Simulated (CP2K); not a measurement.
# C2H4OSi (SMILES OC#C[SiH3]), step by step

Aim: a structure relaxation (singlet C2H4OSi, GFN1-xTB), then energy and gradient (doublet C2H4OSi+, GFN1-xTB), then a structure relaxation (doublet C2H4OSi+, GFN1-xTB), then energy and gradient (singlet C2H4OSi, GFN1-xTB) of C2H4OSi. 

The results are computed with CP2K 2026.2.

1 further run of the same task is left out (set aside as unsound or not needed).

**1. The system as given**

The species is C2H4OSi (8 atoms), meant as a singlet with charge 0. As SMILES, `OC#C[SiH3]`. The coordinates come from a PBE0-D4/def2-TZVP relaxation. The run starts from this shape.

Bond lengths: O1–C2 1.296 Å, C2–C3 1.208 Å, C3–Si4 1.808 Å, O1–H5 0.965 Å, Si4–H6 1.485 Å, Si4–H7 1.485 Å, Si4–H8 1.485 Å. Angles: O1–C2–C3 176.6°, C2–C3–Si4 179.5°, C2–O1–H5 110.6°, C3–Si4–H6 110.5°, C3–Si4–H7 109.4°, C3–Si4–H8 110.4°, H6–Si4–H7 108.9°, H6–Si4–H8 108.8°, H7–Si4–H8 108.9°.

**2. A geometry optimisation at GFN1-xTB (run 1)**

Contents of mol.inp:

```
&GLOBAL
  PROJECT_NAME mol
  RUN_TYPE GEO_OPT
  PRINT_LEVEL LOW
&END GLOBAL

&FORCE_EVAL
  METHOD QUICKSTEP
  &DFT
    &QS
      METHOD XTB
      EPS_DEFAULT 1.0E-10
      &XTB
        GFN_TYPE TBLITE
        &TBLITE
          METHOD GFN1
        &END TBLITE
        CHECK_ATOMIC_CHARGES F
      &END XTB
    &END QS
    &POISSON
      PERIODIC NONE
      POISSON_SOLVER ANALYTIC
    &END POISSON
    &SCF
      SCF_GUESS ATOMIC
      EPS_SCF 1.0E-06
      MAX_SCF 150
      ADDED_MOS 8
      &DIAGONALIZATION
        ALGORITHM STANDARD
      &END DIAGONALIZATION
      &MIXING
        METHOD DIRECT_P_MIXING
        ALPHA 0.4
      &END MIXING
      &SMEAR ON
        METHOD FERMI_DIRAC
        ELECTRONIC_TEMPERATURE [K] 300
      &END SMEAR
    &END SCF
    &PRINT
      &MOMENTS
        PERIODIC F
        REFERENCE COM
        MAX_MOMENT 1
      &END MOMENTS
      &MULLIKEN OFF
      &END MULLIKEN
      &HIRSHFELD OFF
      &END HIRSHFELD
    &END PRINT
  &END DFT
  &SUBSYS
    &CELL
      ABC 17.3 15.5 14.3
      PERIODIC NONE
    &END CELL
    &COORD
      O     10.943550     9.012200     7.962000
      C      9.745250     8.573900     7.737000
      C      8.627350     8.138000     7.593700
      Si     6.954750     7.489500     7.365500
      H     11.285150     9.478700     7.189200
      H      6.014850     8.130600     8.320100
      H      6.500950     7.773100     5.979900
      H      6.935050     6.021300     7.588100
    &END COORD
  &END SUBSYS
&END FORCE_EVAL

&MOTION
  &GEO_OPT
    OPTIMIZER BFGS
    MAX_ITER 100
    MAX_FORCE 4.5E-04
    RMS_FORCE 3.0E-04
  &END GEO_OPT
  &PRINT
    &TRAJECTORY
      &EACH
        GEO_OPT 1
      &END EACH
    &END TRAJECTORY
    &FORCES ON
      &EACH
        GEO_OPT 1
      &END EACH
    &END FORCES
    &RESTART OFF
    &END RESTART
    &RESTART_HISTORY OFF
    &END RESTART_HISTORY
  &END PRINT
&END MOTION
```

On the command line:

```
OMP_NUM_THREADS=1 cp2k.psmp -i mol.inp > mol.out 2>&1
```

Log:

```text
CP2K| version string:                                       CP2K version 2026.2
[...]
 GLOBAL| Method name                                                        CP2K
[...]
 GLOBAL| Run type                                                        GEO_OPT
[...]
                             - Atoms:                                          8
[...]
                             - Spherical basis functions:                     29
[...]
 Number of electrons:                                                         22
[...]
  *** SCF run converged in    12 steps ***
[...]
 ENERGY| Total FORCE_EVAL ( QS ) energy [hartree]            -12.885055529511801
[...]
 OPT| Step number                                                              0
[...]
 OPT| Total energy [hartree]                                      -12.8850555295
[...]
 OPT| Step number                                                              2
[...]
 OPT| Total energy [hartree]                                      -12.8866633032
[...]
 OPT| Step number                                                              3
[...]
 OPT| Total energy [hartree]                                      -12.8866678651
[...]
 ***                    GEOMETRY OPTIMIZATION COMPLETED                      ***
[...]
  *** SCF run converged in     1 steps ***
[...]
  Fermi energy:                                                -0.27813243596604
[...]
 TB_DIPOLE| Moment [Debye]          1.58293180       1.21586557      -1.26268359
 TB_DIPOLE| Derivative [a.u.]       0.00000000       0.00000000       0.00000000
 ENERGY| Total FORCE_EVAL ( QS ) energy [hartree]            -12.886667865054028
[...]
```

It took 0.34 s on 1 thread of Arm Neoverse V1, shared host.

Steps, from the record of the run:

```tsv
step	energy from the first frame kept (eV)	largest force (eV/Å)
1	0.0000	0.3250
2	-0.0060	0.1178
3	-0.0062	0.0210
4	-0.0062	0.0210
```

After the run. Bond lengths: O1–C2 1.295 Å, C2–C3 1.217 Å, C3–Si4 1.820 Å, O1–H5 0.967 Å, Si4–H6 1.450 Å, Si4–H7 1.450 Å, Si4–H8 1.449 Å. Angles: O1–C2–C3 177.9°, C2–C3–Si4 179.8°, C2–O1–H5 113.6°, C3–Si4–H6 109.4°, C3–Si4–H7 108.4°, C3–Si4–H8 109.3°, H6–Si4–H7 109.9°, H6–Si4–H8 109.9°, H7–Si4–H8 110.0°.

**3. The doublet cation: energy and gradient at GFN1-xTB (run 2)**

Contents of calc.inp:

```
&FORCE_EVAL
    METHOD QUICKSTEP
    &DFT
        CHARGE 1
        MULTIPLICITY 2
        UKS T
        ! Quickstep
        &QS
            METHOD XTB
            EPS_DEFAULT 1.0E-10
            &XTB
                GFN_TYPE TBLITE
                &TBLITE
                    METHOD GFN1
                &END
                CHECK_ATOMIC_CHARGES F
            &END
        &END
        &POISSON
            PERIODIC NONE
            POISSON_SOLVER ANALYTIC
        &END
        &SCF
            SCF_GUESS ATOMIC
            EPS_SCF 1.0E-06
            MAX_SCF 150
            ADDED_MOS 4
            &DIAGONALIZATION
                ALGORITHM STANDARD
            &END
            &MIXING
                METHOD DIRECT_P_MIXING
                ALPHA 0.4
            &END
        &END
        ! extra output
        &PRINT
            &MOMENTS
                PERIODIC F
                REFERENCE COM
                MAX_MOMENT 1
            &END
            &MO ON
                ENERGIES T
                OCCUPATION_NUMBERS T
                NDIGITS 6
                &EACH
                    QS_SCF 0
                &END
                ADD_LAST NUMERIC
            &END
            &HIRSHFELD OFF
            &END
        &END
    &END
    ! structure
    &SUBSYS
        &CELL
            ABC [angstrom] 17.3 15.4 14.3
            PERIODIC NONE
        &END
        &COORD
            O     10.916474     8.946902     7.945419
            C      9.718114     8.500314     7.740789
            C      8.592534     8.063609     7.590556
            Si     6.909154     7.412070     7.358230
            H     11.288022     9.420282     7.188043
            H      6.011978     8.052730     8.299364
            H      6.489782     7.700959     6.000636
            H      6.916136     5.979719     7.579878
        &END
    &END
    &PRINT
        &FORCES ON
        &END
    &END
&END

&GLOBAL
    PROJECT_NAME calc
    RUN_TYPE ENERGY_FORCE
    PRINT_LEVEL MEDIUM
&END
```

On the command line:

```
OMP_NUM_THREADS=1 cp2k.psmp -i calc.inp -o calc.out
```

Log:

```text
CP2K| version string:                                       CP2K version 2026.2
[...]
 GLOBAL| Method name                                                        CP2K
[...]
 GLOBAL| Run type                                                   ENERGY_FORCE
[...]
                             - Atoms:                                          8
[...]
                             - Spherical basis functions:                     29
[...]
 Number of electrons:                                                         11
[...]
  *** SCF run converged in    18 steps ***
[...]
  Fermi energy:                                                -0.65506141285726
[...]
 TB_DIPOLE| Moment [Debye]         -1.67979558      -0.05498845      -1.55001503
 TB_DIPOLE| Derivative [a.u.]       0.00000000       0.00000000       0.00000000
[...]
 ENERGY| Total FORCE_EVAL ( QS ) energy [hartree]            -12.338632701623929
 FORCES| Atomic forces [hartree/bohr]
 FORCES|   Atom     x               y               z               |f|
 FORCES|      1 -4.74830999E-02 -1.84561679E-02 -6.13206020E-03   5.13115686E-02
 FORCES|      2  7.88403590E-02  2.94710010E-02  1.30696003E-02   8.51772068E-02
 FORCES|      3 -3.49299156E-02 -1.43366496E-02 -1.75155811E-03   3.77982338E-02
 FORCES|      4 -8.95570878E-04  1.83389998E-03 -8.85403779E-03   9.08621051E-03
 FORCES|      5  7.07604144E-03  4.26273719E-03 -2.80359383E-03   8.72361330E-03
 FORCES|      6 -2.92741654E-03  3.17417259E-03  7.53111810E-03   8.68117959E-03
 FORCES|      7 -1.27705880E-03  1.46856753E-03 -5.02650244E-03   5.39011099E-03
 FORCES|      8  1.59666130E-03 -7.41756073E-03  3.96703393E-03   8.56194445E-03
 FORCES| Sum     1.69569220E-16  8.15320034E-17  5.72458747E-17
 FORCES| Total atomic force                                       1.96667939E-16
[...]
```

Run time: 0.3 s. Hardware: 1 thread of Arm Neoverse V1, shared host.

**4. The doublet cation: a structure relaxation at GFN1-xTB (run 3)**

Contents of mol.inp:

```
&GLOBAL
   PROJECT mol
   RUN_TYPE GEO_OPT
   PRINT_LEVEL LOW
&END GLOBAL

&FORCE_EVAL
   METHOD QUICKSTEP
   &DFT
      CHARGE 1
      MULTIPLICITY 2
      LSD T
      &QS
         METHOD XTB
         EPS_DEFAULT 1.0E-10
         &XTB
            GFN_TYPE TBLITE
            &TBLITE
               METHOD GFN1
            &END TBLITE
            CHECK_ATOMIC_CHARGES F
         &END XTB
      &END QS
      &POISSON
         PERIODIC NONE
         POISSON_SOLVER ANALYTIC
      &END POISSON
      &SCF
         SCF_GUESS ATOMIC
         EPS_SCF 1.0E-06
         MAX_SCF 150
         ADDED_MOS 4
         &DIAGONALIZATION
            ALGORITHM STANDARD
         &END DIAGONALIZATION
         &MIXING
            METHOD DIRECT_P_MIXING
            ALPHA 0.4
         &END MIXING
      &END SCF
      &PRINT
         &MOMENTS
            PERIODIC F
            REFERENCE COM
            MAX_MOMENT 1
         &END MOMENTS
         &MULLIKEN OFF
         &END MULLIKEN
         &HIRSHFELD OFF
         &END HIRSHFELD
      &END PRINT
   &END DFT
   &SUBSYS
      &CELL
         ABC [angstrom] 17.3 15.4 14.3
         PERIODIC NONE
      &END CELL
      &COORD
         O     10.916474     8.946902     7.945419
         C      9.718114     8.500314     7.740789
         C      8.592534     8.063609     7.590556
         Si     6.909154     7.412070     7.358230
         H     11.288022     9.420282     7.188043
         H      6.011978     8.052730     8.299364
         H      6.489782     7.700959     6.000636
         H      6.916136     5.979719     7.579878
      &END COORD
   &END SUBSYS
&END FORCE_EVAL

&MOTION
   &GEO_OPT
      OPTIMIZER BFGS
      MAX_ITER 100
      MAX_FORCE 4.5E-04
      RMS_FORCE 3.0E-04
   &END GEO_OPT
   &PRINT
      &TRAJECTORY
         &EACH
            GEO_OPT 1
         &END EACH
      &END TRAJECTORY
      &FORCES ON
         &EACH
            GEO_OPT 1
         &END EACH
      &END FORCES
      &RESTART OFF
      &END RESTART
      &RESTART_HISTORY OFF
      &END RESTART_HISTORY
   &END PRINT
&END MOTION
```

On the command line:

```
OMP_NUM_THREADS=1 cp2k.psmp -i mol.inp -o mol.out
```

Log:

```text
CP2K| version string:                                       CP2K version 2026.2
[...]
 GLOBAL| Method name                                                        CP2K
[...]
 GLOBAL| Run type                                                        GEO_OPT
[...]
                             - Atoms:                                          8
[...]
                             - Spherical basis functions:                     29
[...]
 Number of electrons:                                                         11
[...]
  *** SCF run converged in    18 steps ***
[...]
 ENERGY| Total FORCE_EVAL ( QS ) energy [hartree]            -12.338632701623929
[...]
 OPT| Step number                                                              0
[...]
 OPT| Total energy [hartree]                                      -12.3386327016
[...]
 OPT| Step number                                                             36
[...]
 OPT| Total energy [hartree]                                      -12.3448554219
[...]
 OPT| Step number                                                             37
[...]
 OPT| Total energy [hartree]                                      -12.3448558216
[...]
 ***                    GEOMETRY OPTIMIZATION COMPLETED                      ***
[...]
  *** SCF run converged in     4 steps ***
[...]
  Fermi energy:                                                -0.64538959491647
[...]
 TB_DIPOLE| Moment [Debye]         -0.97123388       1.35474256      -0.73117045
 TB_DIPOLE| Derivative [a.u.]       0.00000000       0.00000000       0.00000000
 ENERGY| Total FORCE_EVAL ( QS ) energy [hartree]            -12.344855821574610
[...]
```

It took 1.8 s on 1 thread of Arm Neoverse V1, shared host.

The path in brief:

```tsv
step	energy from the first frame kept (eV)	largest force (eV/Å)
1	0.0000	1.3062
3	-0.0353	0.3481
5	-0.0416	0.1883
7	-0.0453	0.1274
9	-0.0484	0.1301
11	-0.0501	0.0821
13	-0.0504	0.0273
15	-0.0505	0.0238
17	-0.0506	0.0188
19	-0.0508	0.0829
21	-0.0515	0.1623
23	-0.0538	0.1207
25	-0.0486	0.6563
27	-0.0576	0.0586
29	-0.0586	0.0606
31	-0.0590	0.0219
33	-0.0591	0.0114
35	-0.0591	0.0129
37	-0.0591	0.0069
38	-0.0591	0.0069
```

After the run. Bond lengths: O1–C2 1.247 Å, C2–C3 1.242 Å, C3–Si4 1.831 Å, O1–H5 0.976 Å, Si4–H6 1.505 Å, Si4–H7 1.450 Å, Si4–H8 1.453 Å. Angles: O1–C2–C3 174.8°, C2–C3–Si4 175.1°, C2–O1–H5 120.6°, C3–Si4–H6 93.0°, C3–Si4–H7 112.6°, C3–Si4–H8 111.8°, H6–Si4–H7 109.9°, H6–Si4–H8 107.8°, H7–Si4–H8 118.6°.

**5. Energy and gradient at GFN1-xTB (run 4)**

Contents of mol.inp:

```
&global
    project_name mol
    run_type ENERGY_FORCE
    print_level MEDIUM
&end
&force_eval
    method QUICKSTEP
    &dft
        charge 0
        multiplicity 1
        &qs
            method XTB
            eps_default 1.0E-10
            &xtb
                gfn_type TBLITE
                &tblite
                    method GFN1
                &end
                check_atomic_charges F
            &end
        &end
        &poisson
            periodic NONE
            poisson_solver ANALYTIC
        &end
        &scf
            scf_guess ATOMIC
            eps_scf 1.0E-06
            max_scf 150
            added_mos 8
            &diagonalization
                algorithm STANDARD
            &end
            &mixing
                method DIRECT_P_MIXING
                alpha 0.4
            &end
            &smear ON
                method FERMI_DIRAC
                electronic_temperature [K] 300
            &end
        &end
        &print
            &moments
                periodic F
                reference COM
                max_moment 1
            &end
            &mo ON
                energies T
                occupation_numbers T
                ndigits 6
                &each
                    qs_scf 0
                &end
                add_last NUMERIC
            &end
            &hirshfeld OFF
            &end
        &end
    &end
    &subsys
        &cell
            abc [angstrom] 17 15.7 14.4
            periodic NONE
        &end
        &coord
            O     10.581616     8.943272     7.974613
            C      9.431960     8.546320     7.701606
            C      8.312466     8.054946     7.481839
            Si     6.615788     7.392352     7.293385
            H     10.981654     9.683872     7.479640
            H      6.065960     8.277151     8.379676
            H      6.018347     7.744361     6.020324
            H      6.520337     6.016127     7.749186
        &end
    &end
    &print
        &forces ON
        &end
    &end
&end
```

On the command line:

```
OMP_NUM_THREADS=1 cp2k.psmp -i mol.inp -o mol.out
```

Log:

```text
CP2K| version string:                                       CP2K version 2026.2
[...]
 GLOBAL| Method name                                                        CP2K
[...]
 GLOBAL| Run type                                                   ENERGY_FORCE
[...]
                             - Atoms:                                          8
[...]
                             - Spherical basis functions:                     29
[...]
 Number of electrons:                                                         22
[...]
  *** SCF run converged in    12 steps ***
[...]
  Fermi energy:                                                -0.27375455264364
[...]
 TB_DIPOLE| Moment [Debye]          1.93316355       1.66387198      -0.99379094
 TB_DIPOLE| Derivative [a.u.]       0.00000000       0.00000000       0.00000000
[...]
 ENERGY| Total FORCE_EVAL ( QS ) energy [hartree]            -12.875602804227301
 FORCES| Atomic forces [hartree/bohr]
 FORCES|   Atom     x               y               z               |f|
 FORCES|      1  5.53497527E-02  2.17374452E-02  1.28452288E-02   6.08367615E-02
 FORCES|      2 -8.76142069E-02 -3.55934594E-02 -2.29737224E-02   9.73187316E-02
 FORCES|      3  4.19206779E-02  1.18600597E-02  4.62786867E-05   4.35661152E-02
 FORCES|      4  2.85126256E-03  2.13443457E-02  2.38334744E-02   3.21207922E-02
 FORCES|      5 -7.64319568E-03 -5.82478279E-03  1.49827142E-03   9.72580855E-03
 FORCES|      6 -6.96367590E-03 -1.11842865E-02 -1.09092764E-02   1.71053605E-02
 FORCES|      7  1.89011098E-03 -4.34650810E-03  1.46483774E-03   4.96088719E-03
 FORCES|      8  2.09274414E-04  2.00718617E-03 -5.80509227E-03   6.14586759E-03
 FORCES| Sum     3.58166188E-16  3.51281504E-17 -8.32667268E-17
 FORCES| Total atomic force                                       3.69391869E-16
[...]
```

Run time: 0.26 s. Hardware: 1 thread of Arm Neoverse V1, shared host.

**6. What came out**

```
                                                               quantity         value
                               run 1, GFN1-xTB: total energy at the end  -12.88667 Eh
             run 1, GFN1-xTB: dipole moment (from atomic charges alone)        2.36 D
                                    doublet cation, run 2: total energy  -12.33863 Eh
              doublet cation, run 2: HOMO energy (highest over α and β)     -17.87 eV
               doublet cation, run 2: LUMO energy (lowest over α and β)     -17.78 eV
                        doublet cation, run 2: largest force on an atom    4.380 eV/Å
                         doublet cation, run 3: total energy at the end  -12.34486 Eh
                                          run 4, GFN1-xTB: total energy  -12.87560 Eh
             run 4, GFN1-xTB: dipole moment (from atomic charges alone)        2.74 D
                                           run 4, GFN1-xTB: HOMO energy     -11.44 eV
                                           run 4, GFN1-xTB: LUMO energy      -6.55 eV
                                         run 4, GFN1-xTB: HOMO–LUMO gap       4.89 eV
                              run 4, GFN1-xTB: largest force on an atom    5.004 eV/Å
adiabatic ionisation energy (to the doublet cation, no zero-point term)     14.743 eV
```

No empirical shift is applied, and without it xTB methods put this difference several eV too high. The largest force (run 4, GFN1-xTB) is 5.00 eV/Å: the shape isn't a stationary point for this species at this level. The adiabatic ionisation energy (to the doublet cation, no zero-point term) is 14.74 eV (340 kcal/mol). The dipole (run 1, GFN1-xTB) comes from point charges on the atoms alone, without atomic dipoles, so it is partial. The optimisation (run 1, GFN1-xTB) took 3 steps and changed the energy by -0.044 eV. The optimisation (doublet cation, run 3) took 37 steps and changed the energy by -0.169 eV.
